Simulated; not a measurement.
Consider vertical energies of changing the electron count of C₂H₇NOSi, SMILES C[SiH](N)C=O (the DFT code, driven from Python).

`c2h7nosi_ip.py`
```python
"""Vertical ionisation energy of C2H7NOSi."""

import dft as az

params = {
    "basis": "6-31G*",
    "xc": "pbe",
}


def single_point(molecule, charge=0, unpaired=0):
    calc = (
        molecule.calculation()
        .basis(gaussian=params["basis"])
        .functional(params["xc"])
    )
    if charge:
        calc = calc.charge(charge)
    if unpaired:
        calc = calc.spin("collinear", total=unpaired)
    return calc.run().report["free_energy_ev"]

geometry_ang = [
    ("C", [-0.7383, -0.4446, 1.4106]),
    ("Si", [0.4566, -0.0935, 0.0604]),
    ("N", [0.3501, -1.3512, -1.1145]),
    ("C", [0.2967, 1.623, -0.7179]),
    ("O", [-0.2724, 1.675, -1.8477]),
    ("H", [-0.7143, 0.375, 2.1826]),
    ("H", [-0.6056, -1.3755, 1.869]),
    ("H", [-1.768, -0.3569, 0.9957]),
    ("H", [1.8252, -0.1702, 0.6802]),
    ("H", [-0.4553, -1.2028, -1.6372]),
    ("H", [1.1373, -1.224, -1.7406]),
    ("H", [0.5649, 2.4905, -0.1065]),
]
c2h7nosi = az.Crystal.molecule()
for symbol, xyz in geometry_ang:
    c2h7nosi = c2h7nosi.atom(symbol, xyz)

# delta-SCF style differences, no relaxation
parent = single_point(c2h7nosi, 0, 0)
cation = single_point(c2h7nosi, 1, 1)
print(f"E(N)   = {parent:.5f} eV")
print(f"E(N-1) = {cation:.5f} eV  (1 unpaired)")
print(f"vertical ionisation energy {cation - parent:.3f} eV")
```

What does it cost to change the electron count at this fixed geometry?

At this unrelaxed geometry removing an electron costs 8.54 eV.

The run itself:

```console
$ python c2h7nosi_ip.py
E(N)   = -13590.86509 eV
E(N-1) = -13582.32313 eV  (1 unpaired)
vertical ionisation energy 8.542 eV
```

Total energies depend on the basis set; only differences at equal settings carry meaning. The geometry is a force-field or estimated start, not a minimum of this method, and the basis set is short of its limit. All parts are taken at fixed geometry, without zero-point energy. At an unrelaxed start these energies can be a whole eV from those at the minimum, and a small affinity can change sign. Hardware and time: 10 s on 1 thread of Arm Neoverse V2, on a shared host, peak memory 0.2 GiB.
